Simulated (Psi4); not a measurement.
**CuNH2 (SMILES [NH2][Cu]) at OMP2/aug-cc-pVDZ (density fitting for correlation)**

Aim: the vertical ionisation energy of CuNH2 at OMP2/aug-cc-pVDZ (density fitting for correlation), from 2 runs. 

The results are computed with Psi4 1.11.

## (1) Starting point

CuNH2 has 4 atoms, charge 0, and is taken as a singlet. SMILES: `[NH2][Cu]`. The coordinates come from a PBE0-D4/def2-TZVP relaxation.

Bond lengths: N1–Cu2 1.830 Å, N1–H3 1.019 Å, N1–H4 1.019 Å. Angles: Cu2–N1–H3 107.0°, Cu2–N1–H4 107.0°, H3–N1–H4 104.5°.

## (2) A single-point energy at OMP2/aug-cc-pVDZ (density fitting for correlation)

input.inp

```
memory 1600 MB

molecule {
  0 1
  N     -0.52402105     0.47413228     0.22204282
  Cu     2.61462507    -0.56994140     1.23323527
  H     -1.62969981    -1.09887574     0.10487980
  H     -0.35602440     1.08073437    -1.59851933
  units au
  symmetry c1
}

set {
  puream          true
  e_convergence   1e-09
  d_convergence   1e-08
  scf_type        pk
  num_frozen_docc 6
}

energy('omp2/aug-cc-pVDZ')
```

On the command line:

```
$ psi4 -n 1 input.inp input.out
```

input.out:

```text
[...]
  Running in c1 symmetry.
[...]
  Nuclear repulsion =   79.397725370565055
[...]
  Multiplicity = 1
[...]
  Nalpha       = 19
  Nbeta        = 19
[...]
    Number of basis functions: 100
[...]
   @RHF iter   1: -1692.20851471223386   -1.31013e+00   3.61614e-02 DIIS/ADIIS
[...]
   @RHF iter  17: -1694.56265576842952   -7.73070e-12   5.07184e-09 DIIS
[...]
    Orbital Energies [Eh]
    ---------------------
    Doubly Occupied:
       1A   -328.807952     2A    -40.837549     3A    -35.637289
       4A    -35.636860     5A    -35.634104     6A    -15.484415
       7A     -5.025909     8A     -3.339888     9A     -3.336493
      10A     -3.335733    11A     -1.037349    12A     -0.573290
      13A     -0.525731    14A     -0.505432    15A     -0.502859
      16A     -0.502795    17A     -0.488825    18A     -0.394053
      19A     -0.320312
[...]
  @RHF Final Energy: -1694.56265576842952
   => Energetics <=
    Nuclear Repulsion Energy =             79.3977253705650554
    One-Electron Energy =               -2524.0670917447514512
    Two-Electron Energy =                 750.1067106057568026
    Total Energy =                      -1694.5626557684295221
[...]
 Multipole Moments:
 ------------------------------------------------------------------------------------
     Multipole            Electronic (a.u.)      Nuclear  (a.u.)        Total (a.u.)
 ------------------------------------------------------------------------------------
 L = 1.  Multiply by 2.5417464519 to convert [e a0] to [Debye]
 Dipole X            :          6.1851780           -4.5308784            1.6542996
 Dipole Y            :         -1.6417625            0.8489829           -0.7927796
 Dipole Z            :          2.5246703           -2.3019292            0.2227412
 Magnitude           :                                                    1.8479232
[...]
	Warning: cc_lambda option is changed to TRUE
	For this residual convergence, default PCG convergence is:     1.00e-07
[...]
	DF-MP2 Total Energy (a.u.)         : -1695.48789172714123
[...]
	DF-MP2 Total Energy (a.u.)         : -1695.52329789111104
[...]
	DF-OMP2 Total Energy (a.u.)        : -1695.52329789064879
[...]
```

Wall time 2 min (1 thread of AMD EPYC 7R43 (Zen 3), shared host); peak memory 1.4 GiB.

## (3) The doublet cation

cuh2n.xyz

```xyz
4
CuH2N
N     -0.277300     0.250900     0.117500
Cu     1.383600    -0.301600     0.652600
H     -0.862400    -0.581500     0.055500
H     -0.188400     0.571900    -0.845900
```

cuh2n_ase.py

```python
import numpy as np
from ase.calculators.psi4 import Psi4
from ase.io import read

atoms = read('cuh2n.xyz')
calc = Psi4(atoms=atoms, method='omp2', basis='aug-cc-pVDZ', memory='1600MB', num_threads=1, charge=1, multiplicity=2, label='cuh2n', reference='uhf')
calc.psi4.set_options({'puream': True, 'e_convergence': 1e-09, 'd_convergence': 1e-08, 'scf_type': 'pk', 'num_frozen_docc': 6, 'maxiter': 200})
atoms.calc = calc

print(f'energy: {atoms.get_potential_energy():.6f} eV')
```

On the command line:

```
$ python cuh2n_ase.py
```

cuh2n.dat:

```text
[...]
  Running in c1 symmetry.
[...]
  Nuclear repulsion =   79.397725323578655
[...]
  Multiplicity = 2
[...]
  Nalpha       = 19
  Nbeta        = 18
[...]
    Number of basis functions: 100
[...]
   @UHF iter   1: -1691.95643784996582   -1.05806e+00   3.61266e-02 ADIIS/DIIS
[...]
   @UHF iter  20: -1694.32578224437498   -5.00222e-12   8.13548e-09 DIIS
[...]
   @S^2 Observed:                7.625515774E-01
[...]
    Orbital Energies [Eh]
    ---------------------
    Alpha Occupied:
       1A   -329.061998     2A    -41.087710     3A    -35.888838
       4A    -35.887470     5A    -35.885158     6A    -15.868187
       7A     -5.280556     8A     -3.600707     9A     -3.592060
      10A     -3.591302    11A     -1.438348    12A     -0.920277
      13A     -0.844581    14A     -0.830979    15A     -0.760253
      16A     -0.760029    17A     -0.754746    18A     -0.741316
      19A     -0.690353
    Alpha Virtual:
      20A     -0.172325    21A     -0.102593    22A     -0.101815
      23A     -0.093276    24A     -0.061421    25A     -0.048700
[...]
  @UHF Final Energy: -1694.32578224437498
   => Energetics <=
    Nuclear Repulsion Energy =             79.3977253235786549
    One-Electron Energy =               -2513.5235395841173158
    Two-Electron Energy =                 739.8000320161637546
    Total Energy =                      -1694.3257822443752048
  UHF NO Occupations:
  HONO-2 :   17  A 1.9984076
  HONO-1 :   18  A 1.9971304
[...]
 Multipole Moments:
 ------------------------------------------------------------------------------------
     Multipole            Electronic (a.u.)      Nuclear  (a.u.)        Total (a.u.)
 ------------------------------------------------------------------------------------
 L = 1.  Multiply by 2.5417464519 to convert [e a0] to [Debye]
 Dipole X            :          4.2929566           -4.5308784           -0.2379218
 Dipole Y            :         -1.1461006            0.8489829           -0.2971177
 Dipole Z            :          1.7438504           -2.3019292           -0.5580787
 Magnitude           :                                                    0.6755276
[...]
	Warning: cc_lambda option is changed to TRUE
	For this residual convergence, default PCG convergence is:     1.00e-07
[...]
	DF-SCS-MP2 Total Energy (a.u.)     : -1695.08950066571037
	DF-SOS-MP2 Total Energy (a.u.)     : -1695.04995503555074
[...]
	DF-SCS-OMP2 Total Energy (a.u.)    : -1695.11148591281085
	DF-SOS-OMP2 Total Energy (a.u.)    : -1695.00486578369350
	DF-SCS(N)-OMP2 Total Energy (a.u.) : -1694.83406530876300
[...]
	DF-OMP2 Total Energy (a.u.)        : -1695.20243371612560
[...]
```

Standard output:

```text
energy: -46128.807813 eV
```

Run time: 4.1 min. Hardware: 1 thread of AMD EPYC 7R43 (Zen 3), shared host; peak memory 1.4 GiB.

## (4) Outcome

Level: OMP2/aug-cc-pVDZ (density fitting for correlation), 6 core orbitals frozen.

```
                                                                  quantity           value
                                               singlet CuNH2: total energy  -1695.52330 Eh
                        singlet CuNH2: HOMO energy (Hartree–Fock orbitals)        -8.72 eV
                        singlet CuNH2: LUMO energy (Hartree–Fock orbitals)        -0.08 eV
                      singlet CuNH2: HOMO–LUMO gap (Hartree–Fock orbitals)         8.63 eV
                singlet CuNH2: correlation energy (6 core orbitals frozen)      -960.6 mEh
                                              doublet cation: total energy  -1695.20243 Eh
doublet cation: HOMO energy (Hartree–Fock orbitals) (highest over α and β)       -18.62 eV
 doublet cation: LUMO energy (Hartree–Fock orbitals) (lowest over α and β)        -5.43 eV
               doublet cation: correlation energy (6 core orbitals frozen)      -876.7 mEh
                         doublet cation: ⟨S²⟩ of the reference determinant           0.763
                        vertical ionisation energy (to the doublet cation)        8.731 eV
```

**Reading.** The vertical ionisation energy comes to 8.73 eV (842 kJ/mol).
